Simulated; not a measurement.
# In2GaAs3: properties of a relaxed candidate, part 2 of 3

Aim: for this structure of In2GaAs3, see whether it has a gap, which orbitals make up the states near it and how charge is shared, tighten the relaxation and test it by its phonons.

DFT PBE, scalar-relativistic, plane waves, PAW. The steps go on from the part before.

## (3) A stricter relaxation, on the response runs' mesh and smearing

The input, input.yaml:

```yaml
crystal:
  lattice:
    - [4.2614027035, 2.89e-08, 0.0]
    - [-2.1307013767, 3.6904829825, 0.0]
    - [0.0, 0.0, 21.0947768]
  atoms:
    - { symbol: In, position: [0.3333333333, 0.6666666667, 0.66414] }
    - { symbol: In, position: [0.3333333333, 0.6666666667, 0.008603] }
    - { symbol: In, position: [0.6666666667, 0.3333333333, 0.491935] }
    - { symbol: In, position: [0.6666666667, 0.3333333333, 0.836354] }
    - { symbol: Ga, position: [0.3333333333, 0.6666666667, 0.327966] }
    - { symbol: Ga, position: [0.6666666667, 0.3333333333, 0.172387] }
    - { symbol: As, position: [0.3333333333, 0.6666666667, 0.135955] }
    - { symbol: As, position: [0.3333333333, 0.6666666667, 0.446559] }
    - { symbol: As, position: [0.3333333333, 0.6666666667, 0.790863] }
    - { symbol: As, position: [0.6666666667, 0.3333333333, 0.291544] }
    - { symbol: As, position: [0.6666666667, 0.3333333333, 0.618687] }
    - { symbol: As, position: [0.6666666667, 0.3333333333, 0.963005] }
basis:
  ecutwfc: 420
kpoints:
  mp_grid: { grid: [12, 12, 2] }
hamiltonian:
  xc: pbe
scf:
  occupations: { method: fermi_dirac, width: 0.15 }
output:
  forces: true
  stress: true
  eigenvalues: true
  write_density: true
  write_potential: true
  elf: true
  volumetric_format: npy
relax:
  adjacent_minimum: "off"
  f_tol: 0.001
  max_steps: 60
  cell: { stress_tol: 0.01 }
```

On the command line:

```
$ dft run input.yaml --threads 4 --pin off --max-ram 8192MiB --backend cpu --events-out ev --progress --plain --runs-dir out
```

Standard output:

```text
Warning: RAYON_NUM_THREADS=4 ignored (pool sized by the plan → 4); use --threads N
band count auto-derived: 103 (N_el = 168.0; filled up to band 84; 101 by the electrons, moments and atoms)
Engine: dft, x86_64-unknown-linux-gnu
Pseudopotentials: kind: paw
Pseudopotential: In, paw, valence charge 13, recommended cutoff 420 eV (normal), In.paw
Pseudopotential: Ga, paw, valence charge 13, recommended cutoff 420 eV (normal), Ga.paw
Pseudopotential: As, paw, valence charge 15, recommended cutoff 420 eV (normal), As.paw
Functional definition: PBE
  parameter kappa = 0.804
  parameter beta = 0.06672455060314922
  exchange = pbe_x(kappa = kappa, mu = beta*pi^2/3)
  correlation = pbe_c(beta = beta)
Crystal: 12 atoms, lattice volume = 331.750 Å³
Basis set: ecut = 420 eV, 6437 PW (Γ), exchange–correlation on 60×60×288 points (8 copies of the dense FFT grid, shifted against one another)
Bands: 103, of which v1, the nominal top of the filled ones, is band 84 counted from 1 (83 counted from 0)
Symmetry: 6 space group operations
Space group: P3m1 (ITA 156), of the structure as read, at distance tolerance 6.9e-5 Å
k-points: 38 of 288 (time reversal used)
Non-local potential: In, projectors of the file, l = 0: 2, l = 1: 2, l = 2: 2, l = 3: 2
Non-local potential: Ga, projectors of the file, l = 0: 2, l = 1: 2, l = 2: 3, l = 3: 1
Non-local potential: As, projectors of the file, l = 0: 2, l = 1: 2, l = 2: 3, l = 3: 1
PAW form: soft (Blöchl's): semilocal exchange-correlation on the pseudo side does not see the compensation charge
PAW one-centre angular grid: In, 590 points (default); XC on 64 Gauss nodes
PAW one-centre angular grid: Ga, 590 points (default); XC on 64 Gauss nodes
PAW one-centre angular grid: As, 590 points (default); XC on 64 Gauss nodes
Initial density: superposition of atomic densities (neutral atoms: chi_scale 0, normalization atom), corrected by the library's trained network
Initial wavefunctions: pseudopotential atomic-orbital guess
Functional: x = pbe(κ = 0.804, μ = 0.2195149727645171), c = pbe(β = 0.06672455060314922)
SCF iter   1: F=—  HF=-59097.202920 eV  |F-HF|=—  |Δ(HF+E_count)|=         —  Δρ=2.04e-3  dr2=4.29e-2  ethr=1.77e-3  ⟨swp⟩=6.1  Hψ=14317  notcnv=0  defer=1
preconditioner: auto → LDOS  [insulator: Δε(μ)=0.386 eV  Ē_g=14.081 eV  σ=0.150 eV  W_gap=0.56  n_scr=82 (ndim 8)  ℏωp=21.2 eV  f_vac=0.111  D(μ)=0.29/eV (n_scr^D=2)  ε∞_Penn≈3.3  β→1.0]
SCF iter   2: F=—  HF=-59097.221856 eV  |F-HF|=—  |Δ(HF+E_count)|=   1.89e-2  Δρ=2.99e-3  dr2=1.97e-1  ethr=2.55e-5  ⟨swp⟩=2.0  Hψ=7202  notcnv=0  defer=59
SCF iter   3: F=—  HF=-59097.189934 eV  |F-HF|=—  |Δ(HF+E_count)|=   3.19e-2  Δρ=8.07e-4  dr2=1.98e-2  ethr=2.55e-5  ⟨swp⟩=2.0  Hψ=6666  notcnv=0  defer=59
SCF iter   4: F=—  HF=-59097.187073 eV  |F-HF|=—  |Δ(HF+E_count)|=   2.86e-3  Δρ=1.58e-4  dr2=3.46e-4  ethr=1.18e-5  ⟨swp⟩=1.6  Hψ=4589  notcnv=0  defer=4
SCF iter   5: F=—  HF=-59097.187048 eV  |F-HF|=—  |Δ(HF+E_count)|=   2.44e-5  Δρ=9.86e-5  dr2=2.71e-4  ethr=2.06e-7  ⟨swp⟩=2.0  Hψ=6645  notcnv=0  defer=4
SCF iter   6: F=—  HF=-59097.187013 eV  |F-HF|=—  |Δ(HF+E_count)|=   3.54e-5  Δρ=3.63e-5  dr2=7.64e-6  ethr=1.62e-7  ⟨swp⟩=2.0  Hψ=4217  notcnv=0  defer=4
SCF iter   7: F=—  HF=-59097.186859 eV  |F-HF|=—  |Δ(HF+E_count)|=   1.54e-4  Δρ=1.29e-5  dr2=2.89e-6  ethr=4.54e-9  ⟨swp⟩=2.0  Hψ=6873  notcnv=0  defer=2
SCF iter   8: F=—  HF=-59097.186859 eV  |F-HF|=—  |Δ(HF+E_count)|=   2.44e-7  Δρ=5.01e-6  dr2=4.81e-7  ethr=1.72e-9  ⟨swp⟩=2.0  Hψ=4399  notcnv=0  defer=2
SCF iter   9: F=-59097.186859 eV  HF=-59097.186859 eV  |F-HF|=2.13e-9  |Δ(HF+E_count)|=   6.96e-9  Δρ=1.59e-6  dr2=1.43e-8  ethr=5.95e-11  ⟨swp⟩=13.0  Hψ=24545  notcnv=0
SCF 1 converged in 9 iterations: F = -59097.186859 eV  dr2 = 1.43e-8
relax step   1: F+E_penalty+E_count = -59097.18685903 eV  Δ(F+E_penalty+E_count) = +0.000e0 eV  max|allowed force component| = 2.987e-2 eV/Å  Δτ_max = 0.0000 Å  P = +0.020 GPa  Ω = 331.750 Å³  (9 SCF iters, dr2 threshold 1.00e-7 eV, accepted)
[... 13 lines left out ...]
relax step   2: F+E_penalty+E_count = -59097.18681984 eV  Δ(F+E_penalty+E_count) = +3.919e-5 eV  max|allowed force component| = 1.607e-2 eV/Å  Δτ_max = 0.0089 Å  P = -0.015 GPa  Ω = 331.938 Å³  energy of the carried Pulay correction = -3.741e-5 eV  (6 SCF iters, dr2 threshold 5.58e-8 eV, rejected (line search))
[... 14 lines left out ...]
relax step   3: F+E_penalty+E_count = -59097.18697255 eV  Δ(F+E_penalty+E_count) = -1.135e-4 eV  max|allowed force component| = 2.085e-3 eV/Å  Δτ_max = 0.0043 Å  P = +0.001 GPa  Ω = 331.856 Å³  energy of the carried Pulay correction = -2.122e-5 eV  (10 SCF iters, accepted)
[... 10 lines left out ...]
relax step   4: F+E_penalty+E_count = -59097.18697305 eV  Δ(F+E_penalty+E_count) = -4.990e-7 eV  max|allowed force component| = 3.734e-4 eV/Å  Δτ_max = 0.0005 Å  P = +0.000 GPa  Ω = 331.857 Å³  energy of the carried Pulay correction = -2.141e-5 eV  (7 SCF iters, dr2 threshold 2.72e-10 eV, accepted)
[... 12 lines left out ...]
relax step   5: F+E_penalty+E_count = -59097.18699904 eV  Δ(F+E_penalty+E_count) = -2.599e-5 eV  max|allowed force component| = 3.730e-4 eV/Å  Δτ_max = 0.0000 Å  P = +0.000 GPa  Ω = 331.857 Å³  stress off target by 2.26e-4 GPa  SCF on the basis re-selected at this cell (its energy is not comparable with the rows above)  (8 SCF iters)
basis re-selected at this cell: Δ(F+E_penalty+E_count) = -2.599e-5 eV, ΔP = -0.000 GPa vs the last step (what re-selecting the basis moved, of the pressure what is left beyond the Pulay correction that the steps carried, after the strain that the cell walked since its last selection, with what the two solves' SCF thresholds leave and, on support functions, any second-order correction that the steps lacked; it is no measure of the basis error at this ecutwfc). This SCF's stress stands 2.26e-4 GPa from its target on what of the cell is left free (relax.cell.stress_tol is 1.00e-2 GPa) and its largest allowed force component is 3.73e-4 eV/Å (relax.f_tol is 1.00e-3 eV/Å): within both
SCF converged after 8 iterations
Free energy (F): -59097.186999 eV
Harris-Foulkes:  -59097.186999 eV  (|F-HF|=0.00e0)
Internal energy: -59097.155140 eV  (E = F + TS)
E sigma→0 (E₀):  -59097.171070 eV
Entropy (-TS):   -0.031859 eV (-2.655 meV/atom)
Fermi energy:    7.467863 eV
--- Per-component energies (eV) ---
  E_band       = -1991.725745
  E_kinetic    = 1817.439121
  E_local      = -21840.795239  (includes V_loc(G=0)·N_el)
  E_nonlocal   = -1704.767434
  E_hartree    = 10684.787770
  E_xc         = -1470.613822
  E_vxc        = -983.387983  (∫ρ·V_xc dr)
  E_paw        = -31612.096198  (= ΣΔE_a)
  E_vpaw       = -649.789681  (= ΣTr[D̂ρ^β])
  E_aug_tail   = -0.000052  (compensation charges beyond the density's cutoff)
  E_ewald      = -14971.109285
  E_smearing   = -0.031859  (= −TS)
  E_closure    = 0.000000  (closes the sum)
  Σ components = -59097.186999   (vs F -59097.186999, Δ=0.00e0)
--- Forces (eV/Å), atoms counted from 1 ---
  atom   1  In    -0.00000000     0.00000000    -0.00025050
  atom   2  In    -0.00000000     0.00000000     0.00000515
  atom   3  In     0.00000000    -0.00000000    -0.00006837
  atom   4  In     0.00000000    -0.00000000    -0.00027847
  atom   5  Ga     0.00000000     0.00000000    -0.00001544
  atom   6  Ga     0.00000000    -0.00000000    -0.00015722
  atom   7  As     0.00000000     0.00000000     0.00000039
  atom   8  As    -0.00000000     0.00000000     0.00013064
  atom   9  As    -0.00000000     0.00000000     0.00015915
  atom  10  As     0.00000000    -0.00000000     0.00023989
  atom  11  As     0.00000000    -0.00000000     0.00037305
  atom  12  As     0.00000000    -0.00000000    -0.00013814
  max |Σ_I F_I| component: 1.25e-7 eV/Å
--- Stress (GPa, compression-positive) ---
        0.000226      -0.000000       0.000000
       -0.000000       0.000226      -0.000000
        0.000000      -0.000000      -0.000032
  P = ⅓ Tr σ = 0.0001 GPa (0.001 kbar)
--- Band table (eV; the first three rows and the last of 38) ---
  k-point 0: bands = ["-28.0040", "-28.0040", "-27.9920", "-27.9898", "-27.9898", "-27.9655", "-27.9655", "-27.9569", "-27.9544", "-27.9544", "-27.7878", "-27.7856", "-27.7822", "-27.7822", "-27.7804", "-27.7804", "-27.7718", "-27.7718", "-27.7716", "-27.7716", "-27.7653", "-27.7595", "-27.7595", "-27.7485", "-27.7485", "-27.7255", "-27.7192", "-27.7192", "-27.7074", "-27.7074", "-7.6557", "-7.6076", "-7.6076", "-7.5989", "-7.5684", "-7.5684", "-7.5653", "-7.5653", "-7.5218", "-7.5218", "-7.2482", "-7.2121", "-7.1826", "-7.1673", "-7.1673", "-7.1589", "-7.1589", "-7.1372", "-7.1372", "-7.1326", "-7.0929", "-7.0929", "-7.0675", "-7.0675", "-7.0585", "-7.0585", "-7.0344", "-7.0344", "-6.9901", "-6.9901", "-4.6802", "-4.3311", "-4.2927", "-3.6976", "-3.6519", "-3.2257", "1.3475", "2.2971", "2.4008", "4.4105", "4.5220", "5.9507", "5.9507", "6.4066", "6.4066", "6.4726", "6.4726", "6.7172", "6.8531", "6.8531", "6.9897", "6.9897", "6.9931", "7.2470", "7.2470", "7.2665", "8.1220", "8.3355", "8.5194", "8.7115", "10.6179", "10.6179", "11.0303", "11.1210", "11.2171", "11.2171", "11.2711", "11.2711", "11.5560", "11.8766", "11.8766", "12.0580", "12.0580"]
[... 3 lines left out ...]
--- Relaxed structure (4 steps of the walk, 3 accepted, 1 SCFs on fresh bases) ---
  F+E_penalty+E_count = -59097.18699904 eV   max|allowed force component| = 3.730e-4 eV/Å   (the final SCF, on the basis selected at the relaxed cell)
  cell:  # Å, volume = 331.8574 Å³
    - [4.2626496878681746, 2.8863332933162892e-8, 5.844060621943906e-29]
    - [-2.1313248689304665, 3.6915629026959804, -7.473743882273342e-21]
    - [5.785141978071095e-28, -4.2719871239076387e-20, 21.08927045297196]
  atoms:
    - { symbol: In, position: [0.3333333333333333, 0.6666666666666667, 0.6641166605626597] }
    - { symbol: In, position: [0.3333333333333333, 0.6666666666666667, 0.008762313025780111] }
    - { symbol: In, position: [0.6666666666666666, 0.33333333333333337, 0.4918179118539861] }
    - { symbol: In, position: [0.6666666666666666, 0.33333333333333337, 0.8364179850727411] }
    - { symbol: Ga, position: [0.3333333333333333, 0.6666666666666667, 0.3277403740060716] }
    - { symbol: Ga, position: [0.6666666666666666, 0.33333333333333337, 0.17236606529234394] }
    - { symbol: As, position: [0.3333333333333333, 0.6666666666666667, 0.13609564671052748] }
    - { symbol: As, position: [0.3333333333333333, 0.6666666666666667, 0.4464558944125942] }
    - { symbol: As, position: [0.3333333333333333, 0.6666666666666667, 0.7908930096051127] }
    - { symbol: As, position: [0.6666666666666666, 0.33333333333333337, 0.29159678915176923] }
    - { symbol: As, position: [0.6666666666666666, 0.33333333333333337, 0.6186502620543436] }
    - { symbol: As, position: [0.6666666666666666, 0.33333333333333337, 0.9630850882520715] }
```

It took 3.3 min on 4 threads of Intel Xeon Platinum 8375C at 2.90GHz (Ice Lake), shared host; peak memory 1.6 GiB.

Step by step:

```
step  E - E(step 1) (eV/cell)  largest force component (eV/Å)  pressure (GPa)  volume (Å³)
   1                   0.0000                          0.0299            0.02       331.75
   2                   0.0000                          0.0161           -0.02       331.94
   3                  -0.0001                          0.0021            0.00       331.86
   4                  -0.0001                          0.0004            0.00       331.86
   5                  -0.0001                          0.0004            0.00       331.86
```

Step 1 is the start. Step 5 repeats the geometry before it on a plane-wave basis chosen anew for that cell, so its energy need not be comparable with the rows above. Step 2 was tried and not accepted.

|  | before | after | change |
| --- | --- | --- | --- |
| a (Å) | 4.261 | 4.263 | 0.0 % |
| b (Å) | 4.261 | 4.263 | 0.0 % |
| c (Å) | 21.095 | 21.089 | 0.0 % |
| volume (Å³/atom) | 27.65 | 27.65 | 0.0 % |
| shortest distance (Å) | 2.502 | 2.504 | +0.1 % |
| space group (0.01 Å) | P3m1 | P3m1 | same |

Forces and stress were held to the start's 6 operations: a distortion of lower symmetry was not tested.

Density in a lattice plane of the grid's cell (edges 4.26 and 21.09 Å, at 0.333 of the third edge), which holds In and Ga and As.

Ten even steps from '0' (0.02 e/Å³) to '9' (23.24 e/Å³):
```
000070
000000
000030
000000
000000
000000
000000
000040
000000
000040
000000
000000
000000
000090
000000
000010
000020
000000
000000
000000
```
Columns run along the first of these edges and rows up along the second, over one cell in 6 and 20 even steps from the bottom left corner. Atoms in the plane (fractional): In at (0.67, 0.49), In at (0.67, 0.84), Ga at (0.67, 0.17), As at (0.67, 0.29), As at (0.67, 0.62), As at (0.67, 0.96).

ELF in the same plane.

Ten even steps from '0' (0.00) to '9' (0.72):
```
717828
202676
333303
787333
464101
222222
626979
616838
101555
444302
787333
252000
333777
838828
303999
323323
888313
464222
222111
525989
```
Columns run along the first of these edges and rows up along the second, over one cell in 6 and 20 even steps from the bottom left corner. Atoms in the plane (fractional): In at (0.67, 0.49), In at (0.67, 0.84), Ga at (0.67, 0.17), As at (0.67, 0.29), As at (0.67, 0.62), As at (0.67, 0.96).

Both are smooth fields of the valence electrons: close to the nuclei they are not physical.

Maxima of ELF outside the ion cores: 0.79 on the As–Ga line, 1.2 Å from As; 0.76 on the As–In line, 1.1 Å from As.

## (4) Phonon dispersion

The input, input.yaml:

```yaml
crystal:
  lattice:
    - [4.2626496879, 2.89e-08, 0.0]
    - [-2.1313248689, 3.6915629027, 0.0]
    - [0.0, 0.0, 21.089270453]
  atoms:
    - { symbol: In, position: [0.3333333333, 0.6666666667, 0.6641166606] }
    - { symbol: In, position: [0.3333333333, 0.6666666667, 0.008762313] }
    - { symbol: In, position: [0.6666666667, 0.3333333333, 0.4918179119] }
    - { symbol: In, position: [0.6666666667, 0.3333333333, 0.8364179851] }
    - { symbol: Ga, position: [0.3333333333, 0.6666666667, 0.327740374] }
    - { symbol: Ga, position: [0.6666666667, 0.3333333333, 0.1723660653] }
    - { symbol: As, position: [0.3333333333, 0.6666666667, 0.1360956467] }
    - { symbol: As, position: [0.3333333333, 0.6666666667, 0.4464558944] }
    - { symbol: As, position: [0.3333333333, 0.6666666667, 0.7908930096] }
    - { symbol: As, position: [0.6666666667, 0.3333333333, 0.2915967892] }
    - { symbol: As, position: [0.6666666667, 0.3333333333, 0.6186502621] }
    - { symbol: As, position: [0.6666666667, 0.3333333333, 0.9630850883] }
basis:
  ecutwfc: 420
kpoints:
  mp_grid: { grid: [12, 12, 2] }
hamiltonian:
  xc: pbe
scf:
  occupations: { method: fermi_dirac, width: 0.15 }
output:
  eigenvalues: true
phonons:
  method: dfpt
  qmesh: [2, 2, 1]
  temperatures: { t_max: 1000, t_step: 100 }
  qpath:
    path:
      - [[0.0, 0.0, 0.0], [0.5, 0.0, 0.0], [0.33333333, 0.33333333, 0.0], [0.0, 0.0, 0.0], [0.0, 0.0, 0.5], [0.5, 0.0, 0.5], [0.33333333, 0.33333333, 0.5], [0.0, 0.0, 0.5]]
      - [[0.5, 0.0, 0.5], [0.5, 0.0, 0.0]]
      - [[0.33333333, 0.33333333, 0.5], [0.33333333, 0.33333333, 0.0]]
    npoints: 8
```

On the command line:

```
$ dft run input.yaml --threads 4 --pin off --max-ram 8192MiB --backend cpu --events-out ev --progress --plain --runs-dir out
```

Standard output:

```text
Warning: RAYON_NUM_THREADS=4 ignored (pool sized by the plan → 4); use --threads N
band count auto-derived: 103 (N_el = 168.0; filled up to band 84; 101 by the electrons, moments and atoms)
Engine: dft, x86_64-unknown-linux-gnu
Pseudopotentials: kind: paw
Pseudopotential: In, paw, valence charge 13, recommended cutoff 420 eV (normal), In.paw
Pseudopotential: Ga, paw, valence charge 13, recommended cutoff 420 eV (normal), Ga.paw
Pseudopotential: As, paw, valence charge 15, recommended cutoff 420 eV (normal), As.paw
Functional definition: PBE
  parameter kappa = 0.804
  parameter beta = 0.06672455060314922
  exchange = pbe_x(kappa = kappa, mu = beta*pi^2/3)
  correlation = pbe_c(beta = beta)
Crystal: 12 atoms, lattice volume = 331.857 Å³
Basis set: ecut = 420 eV, 6437 PW (Γ), exchange–correlation on 60×60×288 points (8 copies of the dense FFT grid, shifted against one another)
Bands: 103, of which v1, the nominal top of the filled ones, is band 84 counted from 1 (83 counted from 0)
Symmetry: 6 space group operations
k-points: 38 of 288 (time reversal used)
Non-local potential: In, projectors of the file, l = 0: 2, l = 1: 2, l = 2: 2, l = 3: 2
Non-local potential: Ga, projectors of the file, l = 0: 2, l = 1: 2, l = 2: 3, l = 3: 1
Non-local potential: As, projectors of the file, l = 0: 2, l = 1: 2, l = 2: 3, l = 3: 1
PAW form: soft (Blöchl's): semilocal exchange-correlation on the pseudo side does not see the compensation charge
PAW one-centre angular grid: In, 590 points (default); XC on 64 Gauss nodes
PAW one-centre angular grid: Ga, 590 points (default); XC on 64 Gauss nodes
PAW one-centre angular grid: As, 590 points (default); XC on 64 Gauss nodes
Initial density: superposition of atomic densities (neutral atoms: chi_scale 0, normalization atom), corrected by the library's trained network
Initial wavefunctions: pseudopotential atomic-orbital guess
Functional: x = pbe(κ = 0.804, μ = 0.2195149727645171), c = pbe(β = 0.06672455060314922)
SCF iter   1: F=—  HF=-59097.203052 eV  |F-HF|=—  |Δ(HF+E_count)|=         —  Δρ=2.04e-3  dr2=4.31e-2  ethr=1.77e-3  ⟨swp⟩=6.2  Hψ=14322  notcnv=0  defer=1
preconditioner: auto → LDOS  [insulator: Δε(μ)=0.397 eV  Ē_g=14.080 eV  σ=0.150 eV  W_gap=0.58  n_scr=82 (ndim 8)  ℏωp=21.2 eV  f_vac=0.111  D(μ)=0.30/eV (n_scr^D=2)  ε∞_Penn≈3.3  β→1.0]
SCF iter   2: F=—  HF=-59097.221785 eV  |F-HF|=—  |Δ(HF+E_count)|=   1.87e-2  Δρ=2.98e-3  dr2=1.96e-1  ethr=2.56e-5  ⟨swp⟩=2.0  Hψ=7203  notcnv=0  defer=59
SCF iter   3: F=—  HF=-59097.189967 eV  |F-HF|=—  |Δ(HF+E_count)|=   3.18e-2  Δρ=7.97e-4  dr2=1.90e-2  ethr=2.56e-5  ⟨swp⟩=2.0  Hψ=6666  notcnv=0  defer=59
SCF iter   4: F=—  HF=-59097.187214 eV  |F-HF|=—  |Δ(HF+E_count)|=   2.75e-3  Δρ=1.61e-4  dr2=3.82e-4  ethr=1.13e-5  ⟨swp⟩=1.6  Hψ=4599  notcnv=0  defer=3
SCF iter   5: F=—  HF=-59097.187183 eV  |F-HF|=—  |Δ(HF+E_count)|=   3.06e-5  Δρ=9.88e-5  dr2=2.77e-4  ethr=2.27e-7  ⟨swp⟩=2.0  Hψ=6164  notcnv=0  defer=3
SCF iter   6: F=—  HF=-59097.187145 eV  |F-HF|=—  |Δ(HF+E_count)|=   3.81e-5  Δρ=3.65e-5  dr2=8.05e-6  ethr=1.65e-7  ⟨swp⟩=2.0  Hψ=4215  notcnv=0  defer=3
SCF iter   7: F=—  HF=-59097.186999 eV  |F-HF|=—  |Δ(HF+E_count)|=   1.46e-4  Δρ=1.28e-5  dr2=2.97e-6  ethr=4.79e-9  ⟨swp⟩=2.0  Hψ=6820  notcnv=0  defer=1
SCF iter   8: F=—  HF=-59097.186999 eV  |F-HF|=—  |Δ(HF+E_count)|=   2.06e-7  Δρ=4.81e-6  dr2=4.36e-7  ethr=1.77e-9  ⟨swp⟩=2.0  Hψ=4392  notcnv=0  defer=1
SCF iter   9: F=—  HF=-59097.186999 eV  |F-HF|=—  |Δ(HF+E_count)|=   1.06e-8  Δρ=1.53e-6  dr2=1.23e-8  ethr=2.59e-10  ⟨swp⟩=2.0  Hψ=5637  notcnv=0  defer=1
SCF iter  10: F=—  HF=-59097.186999 eV  |F-HF|=—  |Δ(HF+E_count)|=   8.32e-9  Δρ=6.83e-7  dr2=2.82e-9  ethr=7.35e-12  ⟨swp⟩=2.1  Hψ=5970  notcnv=0  defer=1
SCF iter  11: F=—  HF=-59097.186999 eV  |F-HF|=—  |Δ(HF+E_count)|=   2.07e-9  Δρ=3.25e-7  dr2=7.58e-10  ethr=1.68e-12  ⟨swp⟩=2.0  Hψ=4709  notcnv=0  defer=1
SCF iter  12: F=—  HF=-59097.186999 eV  |F-HF|=—  |Δ(HF+E_count)|=  3.78e-10  Δρ=9.73e-8  dr2=7.44e-11  ethr=1.00e-12  ⟨swp⟩=2.0  Hψ=5469  notcnv=0  defer=1
SCF iter  13: F=—  HF=-59097.186999 eV  |F-HF|=—  |Δ(HF+E_count)|=  3.64e-11  Δρ=3.97e-8  dr2=2.50e-11  ethr=1.00e-12  ⟨swp⟩=1.0  Hψ=3849  notcnv=0  defer=1
SCF iter  14: F=-59097.186999 eV  HF=-59097.186999 eV  |F-HF|=2.91e-11  |Δ(HF+E_count)|=  7.28e-12  Δρ=1.91e-8  dr2=9.20e-13  ethr=1.00e-12  ⟨swp⟩=9.5  Hψ=16468  notcnv=0
SCF 1 converged in 14 iterations: F = -59097.186999 eV  dr2 = 9.20e-13
NSCF: frozen V_eff on 38 k-points
NSCF: frozen V_eff on 86 k-points
DFPT response loops at q = (0, 0, 0) (fractional): preconditioner auto → Kerker (q_TF=auto, 2.436 Å⁻¹) (partly filled bands, converged f_vac=0.104); β = 1.00, the filter's whole step (`scf.mixing.beta` (0.50) is not read by the response loops under this deck's `scf.mixing.preconditioner`; to damp them name `kerker` or `kerker_dos`, under which they read `scf.mixing.beta`, and type it under 1.00, their step now; both keys bind the ground state too); Broyden in place of MSR1
```

Wall time 40 min (4 threads of Intel Xeon Platinum 8375C at 2.90GHz (Ice Lake), shared host).

It was stopped at the time limit.

(Part 2 of 3 ends here.)
